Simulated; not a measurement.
# CO2 (CO2-I): the structure under pressure, part 2 of 4

Aim: for CO2 (CO2-I), follow the structure under pressure.

DFT r2SCAN, scalar-relativistic, plane waves, PAW. Earlier steps stand in the parts before.

### Step 3. Cell and atoms relaxed at 10 GPa

It takes the final geometry of step 2.

The input, input.yaml:

```yaml
crystal:
  lattice:
    - [5.1422934249, 0.0, 0.0]
    - [0.0, 5.1422934249, 0.0]
    - [0.0, 0.0, 5.1422934249]
  atoms:
    - { symbol: C, position: [0.0, 0.0, 0.0] }
    - { symbol: C, position: [0.5, 0.0, 0.5] }
    - { symbol: C, position: [0.5, 0.5, 0.0] }
    - { symbol: C, position: [0.0, 0.5, 0.5] }
    - { symbol: O, position: [0.1298894751, 0.1298894751, 0.1298894751] }
    - { symbol: O, position: [0.8701105249, 0.8701105249, 0.8701105249] }
    - { symbol: O, position: [0.3701105249, 0.8701105249, 0.6298894751] }
    - { symbol: O, position: [0.6298894751, 0.1298894751, 0.3701105249] }
    - { symbol: O, position: [0.6298894751, 0.3701105249, 0.8701105249] }
    - { symbol: O, position: [0.3701105249, 0.6298894751, 0.1298894751] }
    - { symbol: O, position: [0.8701105249, 0.6298894751, 0.3701105249] }
    - { symbol: O, position: [0.1298894751, 0.3701105249, 0.6298894751] }
scf:
  occupations: { method: fixed }
output:
  forces: true
  stress: true
  eigenvalues: true
hamiltonian:
  xc: r2scan
basis:
  ecutwfc: 600
kpoints:
  mp_grid: { grid: [4, 4, 4] }
relax:
  f_tol: 0.003
  max_steps: 60
  cell: { stress_tol: 0.03, p_target: 10 }
```

Command:

```sh
$ dft run input.yaml --threads 3 --pin off --max-ram 8192MiB --backend cpu --events-out ev --progress --plain --runs-dir out
```

What it wrote:

```text
Warning: RAYON_NUM_THREADS=3 ignored (pool sized by the plan → 3); use --threads N
Engine: dft, aarch64-unknown-linux-gnu
Pseudopotentials: kind: paw
Pseudopotential: C, paw, valence charge 4, recommended cutoff 500 eV (meta_gga), C.paw
Pseudopotential: O, paw, valence charge 6, recommended cutoff 500 eV (meta_gga), O.paw
Functional definition: r2SCAN
  parameter k0 = 0.174
  parameter k1 = 0.065
  parameter a1 = 4.9479
  exchange = r2scan_x(k0 = k0, k1 = k1, a1 = a1)
  correlation = r2scan_c
Crystal: 12 atoms, lattice volume = 135.979 Å³
Basis set: ecut = 600 eV, 4553 PW (Γ), exchange–correlation on 180×180×180 points (64 copies of the dense FFT grid, shifted against one another)
Bands: 44, of which v1, the nominal top of the filled ones, is band 32 counted from 1 (31 counted from 0)
Symmetry: 24 space group operations
Space group: Pa-3 (ITA 205), of the structure as read, at distance tolerance 5.1e-5 Å
k-points: 11 of 64
Non-local potential: C, projectors of the file, l = 0: 2, l = 1: 2, l = 2: 1
Non-local potential: O, projectors of the file, l = 0: 2, l = 1: 2, l = 2: 1
PAW form: soft (Blöchl's): semilocal exchange-correlation on the pseudo side does not see the compensation charge
PAW frozen core: C, regenerated for the run's functional (the file was generated under x = pbe(κ = 0.804, μ = 0.2195149727645171), c = pbe(β = 0.06672455060314922))
PAW frozen core: O, regenerated for the run's functional (the file was generated under x = pbe(κ = 0.804, μ = 0.2195149727645171), c = pbe(β = 0.06672455060314922))
PAW one-centre angular grid: C, 302 points (default); XC on 239 of its mesh's 2573 points in the sphere
PAW one-centre angular grid: O, 302 points (default); XC on 160 Gauss nodes
Initial density: superposition of atomic densities (neutral atoms: chi_scale 0, normalization atom), corrected by the library's trained network
Initial wavefunctions: pseudopotential atomic-orbital guess
Functional: x = r2scan, c = r2scan; τ floored in thin density (d = 2e-4 eV/Å³)
SCF iter   1: F=—  HF=-5550.450290 eV  |F-HF|=—  |Δ(HF+E_count)|=         —  Δρ=9.03e-3  dr2=5.87e-2  dr2_τ=2.09e0  ethr=1.77e-3  ⟨swp⟩=4.8  Hψ=1821  notcnv=0  defer=97
preconditioner: auto → Resta (q_TF=auto, 2.406 Å⁻¹)  ε∞=3.1  [insulator: Δε(μ)=7.918 eV  Ē_g=17.723 eV  n_scr=26 (ndim 8)  ℏωp=25.5 eV  f_vac=0.066  ε∞_Penn≈3.1]
SCF iter   2: F=—  HF=-5550.529729 eV  |F-HF|=—  |Δ(HF+E_count)|=   7.94e-2  Δρ=5.00e-3  dr2=1.05e-2  dr2_τ=2.70e-3  ethr=9.17e-5  ⟨swp⟩=2.0  Hψ=954  notcnv=0  defer=102
SCF iter   3: F=—  HF=-5550.521978 eV  |F-HF|=—  |Δ(HF+E_count)|=   7.75e-3  Δρ=1.30e-3  dr2=1.54e-3  dr2_τ=3.94e-4  ethr=1.64e-5  ⟨swp⟩=2.0  Hψ=730  notcnv=0  defer=102
SCF iter   4: F=—  HF=-5550.521573 eV  |F-HF|=—  |Δ(HF+E_count)|=   4.05e-4  Δρ=3.17e-4  dr2=7.97e-5  dr2_τ=1.46e-5  ethr=2.41e-6  ⟨swp⟩=2.0  Hψ=814  notcnv=0  defer=102
SCF iter   5: F=—  HF=-5550.521515 eV  |F-HF|=—  |Δ(HF+E_count)|=   5.82e-5  Δρ=1.04e-4  dr2=1.06e-5  dr2_τ=2.08e-6  ethr=1.24e-7  ⟨swp⟩=3.0  Hψ=974  notcnv=0  defer=48
SCF iter   6: F=—  HF=-5550.521518 eV  |F-HF|=—  |Δ(HF+E_count)|=   2.44e-6  Δρ=2.70e-5  dr2=7.80e-7  dr2_τ=7.07e-8  ethr=1.66e-8  ⟨swp⟩=2.2  Hψ=728  notcnv=0  defer=48
SCF iter   7: F=-5550.521518 eV  HF=-5550.521518 eV  |F-HF|=7.95e-10  |Δ(HF+E_count)|=   5.24e-7  Δρ=5.70e-6  dr2=1.80e-8  dr2_τ=4.85e-9  ethr=1.56e-10  ⟨swp⟩=11.7  Hψ=2623  notcnv=0
SCF 1 converged in 7 iterations: F = -5550.521518 eV  dr2 = 1.80e-8
relax step   1: F+E_penalty+E_count = -5550.52151815 eV  Δ(F+E_penalty+E_count) = +0.000e0 eV  max|allowed force component| = 3.899e-6 eV/Å  Δτ_max = 0.0000 Å  P = +4.999 GPa  Ω = 135.979 Å³  (7 SCF iters, dr2 threshold 1.00e-7 eV, accepted)
Crystal: 12 atoms, lattice volume = 117.043 Å³
Basis set: ecut = 600 eV, 3887 PW (Γ), exchange–correlation on 180×180×180 points (64 copies of the dense FFT grid, shifted against one another)
Initial density: handed on by an earlier stage of this run
Initial wavefunctions: those handed on with the density
iter 1 solved again at ethr=4.34e-4 eV; its pass at ethr=3.10e-3 eV (dr2=2.78e-1 eV) is discarded
SCF iter   1: F=—  HF=-5550.303568 eV  |F-HF|=—  |Δ(HF+E_count)|=         —  Δρ=1.89e-2  dr2=2.70e-1  dr2_τ=1.67e0  ethr=4.34e-4  ⟨swp⟩=1.3  Hψ=2038  notcnv=0  defer=68
preconditioner: auto → Resta (q_TF=auto, 2.467 Å⁻¹)  ε∞=3.3  [insulator: Δε(μ)=8.059 eV  Ē_g=18.121 eV  n_scr=26 (ndim 8)  ℏωp=27.5 eV  f_vac=0.023  ε∞_Penn≈3.3]
SCF iter   2: F=—  HF=-5549.510850 eV  |F-HF|=—  |Δ(HF+E_count)|=   7.93e-1  Δρ=9.63e-3  dr2=4.57e-2  dr2_τ=7.67e-3  ethr=4.22e-4  ⟨swp⟩=2.0  Hψ=867  notcnv=0  defer=61
SCF iter   3: F=—  HF=-5549.513136 eV  |F-HF|=—  |Δ(HF+E_count)|=   2.29e-3  Δρ=3.32e-3  dr2=7.54e-3  dr2_τ=1.03e-3  ethr=7.15e-5  ⟨swp⟩=2.8  Hψ=707  notcnv=0  defer=103
SCF iter   4: F=—  HF=-5549.513648 eV  |F-HF|=—  |Δ(HF+E_count)|=   5.12e-4  Δρ=5.64e-4  dr2=1.51e-4  dr2_τ=3.68e-5  ethr=1.18e-5  ⟨swp⟩=2.0  Hψ=817  notcnv=0  defer=103
SCF iter   5: F=—  HF=-5549.513652 eV  |F-HF|=—  |Δ(HF+E_count)|=   3.68e-6  Δρ=1.06e-4  dr2=1.04e-5  dr2_τ=2.00e-6  ethr=2.36e-7  ⟨swp⟩=2.0  Hψ=754  notcnv=0  defer=50
SCF iter   6: F=-5549.513657 eV  HF=-5549.513657 eV  |F-HF|=4.23e-7  |Δ(HF+E_count)|=   5.02e-6  Δρ=2.52e-5  dr2=4.81e-7  dr2_τ=7.20e-8  ethr=1.87e-9  ⟨swp⟩=10.9  Hψ=2555  notcnv=0
SCF 2 converged in 6 iterations: F = -5549.513657 eV  dr2 = 4.81e-7
relax step   2: F+E_penalty+E_count = -5549.51365745 eV  Δ(F+E_penalty+E_count) = +1.008e0 eV  max|allowed force component| = 4.787e-3 eV/Å  Δτ_max = 0.0551 Å  P = +13.582 GPa  Ω = 117.043 Å³  energy of the carried Pulay correction = +1.540e-2 eV  (6 SCF iters, dr2 threshold 1.20e-6 eV, accepted)
Crystal: 12 atoms, lattice volume = 124.225 Å³
Basis set: ecut = 600 eV, 4139 PW (Γ), exchange–correlation on 180×180×180 points (64 copies of the dense FFT grid, shifted against one another)
iter 1 solved again at ethr=7.79e-5 eV; its pass at ethr=3.10e-3 eV (dr2=4.98e-2 eV) is discarded
SCF iter   1: F=—  HF=-5549.741795 eV  |F-HF|=—  |Δ(HF+E_count)|=         —  Δρ=7.57e-3  dr2=4.89e-2  dr2_τ=2.79e-1  ethr=7.79e-5  ⟨swp⟩=1.0  Hψ=2181  notcnv=0  defer=63
preconditioner: auto → Resta (q_TF=auto, 2.443 Å⁻¹)  ε∞=3.2  [insulator: Δε(μ)=8.004 eV  Ē_g=17.821 eV  n_scr=26 (ndim 8)  ℏωp=26.7 eV  f_vac=0.050  ε∞_Penn≈3.2]
SCF iter   2: F=—  HF=-5550.016924 eV  |F-HF|=—  |Δ(HF+E_count)|=   2.75e-1  Δρ=3.91e-3  dr2=9.64e-3  dr2_τ=1.22e-3  ethr=7.64e-5  ⟨swp⟩=2.3  Hψ=826  notcnv=0  defer=99
SCF iter   3: F=—  HF=-5550.016752 eV  |F-HF|=—  |Δ(HF+E_count)|=   1.72e-4  Δρ=9.61e-4  dr2=6.94e-4  dr2_τ=1.33e-4  ethr=1.51e-5  ⟨swp⟩=3.1  Hψ=823  notcnv=0  defer=102
SCF iter   4: F=—  HF=-5550.016852 eV  |F-HF|=—  |Δ(HF+E_count)|=   1.00e-4  Δρ=2.01e-4  dr2=2.20e-5  dr2_τ=5.86e-6  ethr=1.08e-6  ⟨swp⟩=2.8  Hψ=815  notcnv=0  defer=102
SCF iter   5: F=—  HF=-5550.016879 eV  |F-HF|=—  |Δ(HF+E_count)|=   2.68e-5  Δρ=3.90e-5  dr2=1.54e-6  dr2_τ=3.09e-7  ethr=3.43e-8  ⟨swp⟩=2.0  Hψ=689  notcnv=0  defer=110
SCF iter   6: F=-5550.016880 eV  HF=-5550.016880 eV  |F-HF|=3.39e-9  |Δ(HF+E_count)|=   5.31e-7  Δρ=9.17e-6  dr2=9.44e-8  dr2_τ=6.56e-9  ethr=1.87e-9  ⟨swp⟩=9.6  Hψ=2369  notcnv=0
SCF 3 converged in 6 iterations: F = -5550.016880 eV  dr2 = 9.44e-8
relax step   3: F+E_penalty+E_count = -5550.01687950 eV  Δ(F+E_penalty+E_count) = -5.032e-1 eV  max|allowed force component| = 2.542e-2 eV/Å  Δτ_max = 0.0215 Å  P = +9.245 GPa  Ω = 124.225 Å³  energy of the carried Pulay correction = +9.297e-3 eV  (6 SCF iters, dr2 threshold 1.20e-6 eV, accepted)
[... 9 lines left out ...]
relax step   4: F+E_penalty+E_count = -5549.95257871 eV  Δ(F+E_penalty+E_count) = +6.430e-2 eV  max|allowed force component| = 1.303e-2 eV/Å  Δτ_max = 0.0030 Å  P = +9.863 GPa  Ω = 123.145 Å³  energy of the carried Pulay correction = +1.019e-2 eV  (4 SCF iters, dr2 threshold 1.20e-6 eV, accepted)
[... 8 lines left out ...]
relax step   5: F+E_penalty+E_count = -5549.95169380 eV  Δ(F+E_penalty+E_count) = +8.849e-4 eV  max|allowed force component| = 5.920e-2 eV/Å  Δτ_max = 0.0011 Å  P = +10.331 GPa  Ω = 123.136 Å³  energy of the carried Pulay correction = +1.020e-2 eV  (4 SCF iters, dr2 threshold 4.73e-8 eV, rejected (line search))
[... 11 lines left out ...]
relax step   6: F+E_penalty+E_count = -5549.94937384 eV  Δ(F+E_penalty+E_count) = +3.205e-3 eV  max|allowed force component| = 2.024e-4 eV/Å  Δτ_max = 0.0000 Å  P = +9.971 GPa  Ω = 123.092 Å³  energy of the carried Pulay correction = +1.024e-2 eV  (7 SCF iters, accepted)
[... 11 lines left out ...]
relax step   7: F+E_penalty+E_count = -5549.94052483 eV  Δ(F+E_penalty+E_count) = +8.849e-3 eV  max|allowed force component| = 1.164e-3 eV/Å  Δτ_max = 0.0000 Å  P = +9.941 GPa  Ω = 123.092 Å³  stress off target by 5.86e-2 GPa  SCF on the basis re-selected at this cell (its energy is not comparable with the rows above)  (6 SCF iters)
[... 9 lines left out ...]
relax step   8: F+E_penalty+E_count = -5549.93247453 eV  Δ(F+E_penalty+E_count) = +8.050e-3 eV  max|allowed force component| = 9.131e-5 eV/Å  Δτ_max = 0.0004 Å  P = +10.002 GPa  Ω = 122.961 Å³  energy of the carried Pulay correction = +1.113e-4 eV  (4 SCF iters, dr2 threshold 8.57e-9 eV, accepted)
iter 1 solved again at ethr=3.85e-7 eV; its pass at ethr=3.10e-3 eV (dr2=2.46e-4 eV) is discarded
SCF iter   1: F=—  HF=-5549.932394 eV  |F-HF|=—  |Δ(HF+E_count)|=         —  Δρ=5.15e-6  dr2=9.21e-9  dr2_τ=1.18e-8  ethr=3.85e-7  ⟨swp⟩=3.7  Hψ=3078  notcnv=0  defer=102
eigensolver tolerance schedule: the retry pair's looser diagonalisation over-reported the residual by 26724.26 of it (diagonalisation noise at an unbounded share of the residual, at the tolerance the schedule requests for it); recorded, not acted on — ethr = c·dr2/N_el stays at c = 1.0e-1
preconditioner: auto → Resta (q_TF=auto, 2.447 Å⁻¹)  ε∞=3.2  [insulator: Δε(μ)=8.117 eV  Ē_g=17.936 eV  n_scr=26 (ndim 8)  ℏωp=26.8 eV  f_vac=0.041  ε∞_Penn≈3.2]
SCF iter   2: F=—  HF=-5549.932391 eV  |F-HF|=—  |Δ(HF+E_count)|=   2.90e-6  Δρ=2.56e-6  dr2=2.32e-9  dr2_τ=1.55e-9  ethr=1.44e-11  ⟨swp⟩=3.8  Hψ=1122  notcnv=0  defer=92
SCF iter   3: F=—  HF=-5549.932391 eV  |F-HF|=—  |Δ(HF+E_count)|=   3.37e-9  Δρ=6.61e-7  dr2=2.37e-10  dr2_τ=2.51e-10  ethr=3.63e-12  ⟨swp⟩=2.7  Hψ=841  notcnv=0  defer=92
SCF iter   4: F=-5549.932391 eV  HF=-5549.932391 eV  |F-HF|=6.37e-12  |Δ(HF+E_count)|=  3.11e-10  Δρ=1.64e-7  dr2=1.50e-11  dr2_τ=6.89e-12  ethr=1.00e-12  ⟨swp⟩=11.1  Hψ=2460  notcnv=0
SCF 9 converged in 4 iterations: F = -5549.932391 eV  dr2 = 1.50e-11
relax step   9: F+E_penalty+E_count = -5549.93239147 eV  Δ(F+E_penalty+E_count) = +8.306e-5 eV  max|allowed force component| = 8.301e-5 eV/Å  Δτ_max = 0.0000 Å  P = +10.001 GPa  Ω = 122.961 Å³  stress off target by 1.46e-3 GPa  SCF on the basis re-selected at this cell (its energy is not comparable with the rows above)  (4 SCF iters)
basis re-selected at this cell: Δ(F+E_penalty+E_count) = +8.306e-5 eV, ΔP = -0.000 GPa vs the last step (what re-selecting the basis moved, of the pressure what is left beyond the Pulay correction that the steps carried, after the strain that the cell walked since its last selection, with what the two solves' SCF thresholds leave and, on support functions, any second-order correction that the steps lacked; it is no measure of the basis error at this ecutwfc). This SCF's stress stands 1.46e-3 GPa from its target on what of the cell is left free (relax.cell.stress_tol is 3.00e-2 GPa) and its largest allowed force component is 8.30e-5 eV/Å (relax.f_tol is 3.00e-3 eV/Å): within both
SCF converged after 4 iterations
Free energy (F): -5549.932391 eV
Harris-Foulkes:  -5549.932391 eV  (|F-HF|=6.37e-12)
Internal energy: -5549.932391 eV  (E = F + TS)
E sigma→0 (E₀):  -5549.932391 eV
Fermi energy:    0.697605 eV
--- Per-component energies (eV) ---
  E_band       = -468.348813
  E_kinetic    = 1762.454800
  E_local      = -3914.296592  (includes V_loc(G=0)·N_el)
  E_nonlocal   = 496.135986
  E_hartree    = 1267.389702
  E_xc         = -762.095142
  E_vxc        = -1092.517081  (∫ρ·V_xc dr)
  E_paw        = -1687.107245  (= ΣΔE_a)
  E_vpaw       = -327.596586  (= ΣTr[D̂ρ^β])
  E_aug_tail   = 0.004912  (compensation charges beyond the density's cutoff)
  E_vtau       = 72.686353  (kinetic-family band-sum trace: ∫τ·v_τ [+ j·A + Jᵃ·Aᵃ] dr)
  E_ewald      = -2712.064189
  E_core_change = -0.354622  (= ΣΔE_core)
  E_smearing   = -0.000000  (= −TS)
  E_closure    = 0.000000  (closes the sum)
  Σ components = -5549.932391   (vs F -5549.932391, Δ=0.00e0)
--- Forces (eV/Å), atoms counted from 1 ---
  atom   1  C      0.00000000    -0.00000000     0.00000000
  atom   2  C      0.00000000     0.00000000     0.00000000
  atom   3  C      0.00000000    -0.00000000    -0.00000000
  atom   4  C     -0.00000000    -0.00000000     0.00000000
  atom   5  O      0.00008301     0.00008301     0.00008301
  atom   6  O     -0.00008301    -0.00008301    -0.00008301
  atom   7  O     -0.00008301    -0.00008301     0.00008301
  atom   8  O      0.00008301     0.00008301    -0.00008301
  atom   9  O      0.00008301    -0.00008301    -0.00008301
  atom  10  O     -0.00008301     0.00008301     0.00008301
  atom  11  O     -0.00008301     0.00008301    -0.00008301
  atom  12  O      0.00008301    -0.00008301     0.00008301
  max |Σ_I F_I| component: 5.45e-18 eV/Å
--- Stress (GPa, compression-positive) ---
       10.001458      -0.000000      -0.000000
       -0.000000      10.001458      -0.000000
       -0.000000      -0.000000      10.001458
  P = ⅓ Tr σ = 10.0015 GPa (100.015 kbar)
--- Band table (eV; the first three rows and the last of 11) ---
  k-point 0: bands = ["-21.8603", "-21.1347", "-21.1347", "-21.1347", "-20.3066", "-20.3066", "-20.3066", "-20.0924", "-5.5266", "-5.5266", "-5.5266", "-5.4512", "-5.4512", "-5.4512", "-4.8673", "-3.9916", "-3.9916", "-3.7104", "-3.4750", "-3.4750", "-3.4750", "-2.4566", "-2.4566", "-2.4566", "-1.0374", "-1.0374", "-1.0374", "0.2453", "0.2453", "0.2453", "0.6976", "0.6976", "8.8639", "9.0339", "9.0339", "9.0339", "9.7224", "9.7224", "10.7347", "10.7347", "10.7347", "13.6223", "13.6223", "13.6223"]
  k-point 1: bands = ["-21.7712", "-21.2671", "-21.1343", "-21.1342", "-20.2924", "-20.2835", "-20.2751", "-20.1237", "-5.8123", "-5.7904", "-5.6919", "-5.5635", "-4.9921", "-4.9249", "-4.7821", "-4.0648", "-3.9401", "-3.6692", "-3.6344", "-3.5979", "-3.3517", "-2.7359", "-2.6823", "-2.5928", "-0.7817", "-0.7281", "-0.6616", "0.1898", "0.2041", "0.3719", "0.4490", "0.6742", "8.9381", "9.0679", "9.1928", "9.4108", "9.6095", "9.7326", "10.4041", "10.5424", "10.5867", "12.6873", "13.9159", "13.9444"]
  k-point 2: bands = ["-21.5384", "-21.5384", "-21.1338", "-21.1338", "-20.2717", "-20.2717", "-20.1993", "-20.1993", "-5.8738", "-5.8738", "-5.7676", "-5.7676", "-4.6001", "-4.6001", "-4.4444", "-4.4444", "-3.9434", "-3.9434", "-3.5308", "-3.5308", "-3.1293", "-3.1293", "-2.8546", "-2.8546", "-0.2716", "-0.2716", "-0.1662", "-0.1662", "0.0392", "0.0392", "0.5712", "0.5712", "8.9832", "8.9832", "9.4278", "9.4278", "9.9144", "9.9144", "10.3153", "10.3153", "10.9680", "10.9680", "14.2697", "14.2697"]
  k-point 10: bands = ["-21.3177", "-21.3177", "-21.3177", "-21.3177", "-20.2625", "-20.2625", "-20.2625", "-20.2625", "-5.5374", "-5.5374", "-5.5374", "-5.5374", "-5.3502", "-5.3502", "-5.3502", "-5.3502", "-3.0150", "-3.0150", "-3.0150", "-3.0150", "-2.9326", "-2.9326", "-2.9326", "-2.9326", "-0.0993", "-0.0993", "-0.0993", "-0.0993", "0.0027", "0.0027", "0.0027", "0.0027", "8.8893", "8.8893", "8.8893", "8.8893", "10.6853", "10.6853", "10.6853", "10.6853", "12.2189", "12.2189", "12.2189", "12.2189"]
--- Relaxed structure (7 steps of the walk, 6 accepted, 2 SCFs on fresh bases) ---
  F+E_penalty+E_count = -5549.93239147 eV   max|allowed force component| = 8.301e-5 eV/Å   (the final SCF, on the basis selected at the relaxed cell)
  cell:  # Å, volume = 122.9608 Å³
    - [4.972661426532302, -8.345696425678021e-33, 0.0]
    - [-9.180266068245824e-33, 4.972661426532302, 0.0]
    - [-2.0543252740130515e-33, 0.0, 4.972661426532302]
  atoms:
    - { symbol: C, position: [4.0405547640548805e-19, 1.727901323886535e-19, -1.4687435784545375e-19] }
    - { symbol: C, position: [0.5, 1.727901323886515e-19, 0.5] }
    - { symbol: C, position: [0.5, 0.5, -1.4687435784545296e-19] }
    - { symbol: C, position: [4.0405547640549517e-19, 0.5, 0.5] }
    - { symbol: O, position: [0.13403901893157735, 0.13403901893157735, 0.13403901893157735] }
    - { symbol: O, position: [0.8659609810684227, 0.8659609810684227, 0.8659609810684227] }
    - { symbol: O, position: [0.36596098106842273, 0.8659609810684227, 0.6340390189315774] }
    - { symbol: O, position: [0.6340390189315774, 0.13403901893157735, 0.36596098106842273] }
    - { symbol: O, position: [0.6340390189315774, 0.36596098106842273, 0.8659609810684227] }
    - { symbol: O, position: [0.36596098106842273, 0.6340390189315774, 0.13403901893157735] }
    - { symbol: O, position: [0.8659609810684227, 0.6340390189315774, 0.36596098106842273] }
    - { symbol: O, position: [0.13403901893157735, 0.36596098106842273, 0.6340390189315774] }
```

Wall time 67 s (3 threads of Arm Neoverse N1, shared host); peak memory 0.85 GiB.

The steps of the relaxation:

```csv
step,energy from step 1 (eV/cell),largest force component (eV/Å),pressure (GPa),volume (Å³)
1,0.0000,0.0000,5.00,135.98
2,1.0079,0.0048,13.58,117.04
3,0.5046,0.0254,9.24,124.23
4,0.5689,0.0130,9.86,123.14
5,0.5698,0.0592,10.33,123.14
6,0.5721,0.0002,9.97,123.09
7,0.5810,0.0012,9.94,123.09
8,0.5890,0.0001,10.00,122.96
9,0.5891,0.0001,10.00,122.96
```

Step 1 is the start. Steps 7, 9 each repeat the geometry before them on a plane-wave basis chosen anew, so the energy can jump there without any move. Step 5 was tried and not accepted.

«Before» is this run's own start.

|  | before | after | change |
| --- | --- | --- | --- |
| a (Å) | 5.142 | 4.973 | -3.3 % |
| b (Å) | 5.142 | 4.973 | -3.3 % |
| c (Å) | 5.142 | 4.973 | -3.3 % |
| volume (Å³/atom) | 11.33 | 10.25 | -9.6 % |
| shortest distance (Å) | 1.157 | 1.154 | -0.2 % |
| space group (0.01 Å) | Pa-3 | Pa-3 | same |

Forces and stress were held to the start's 24 operations: a distortion of lower symmetry was not tested.

(Part 2 of 4 ends here.)
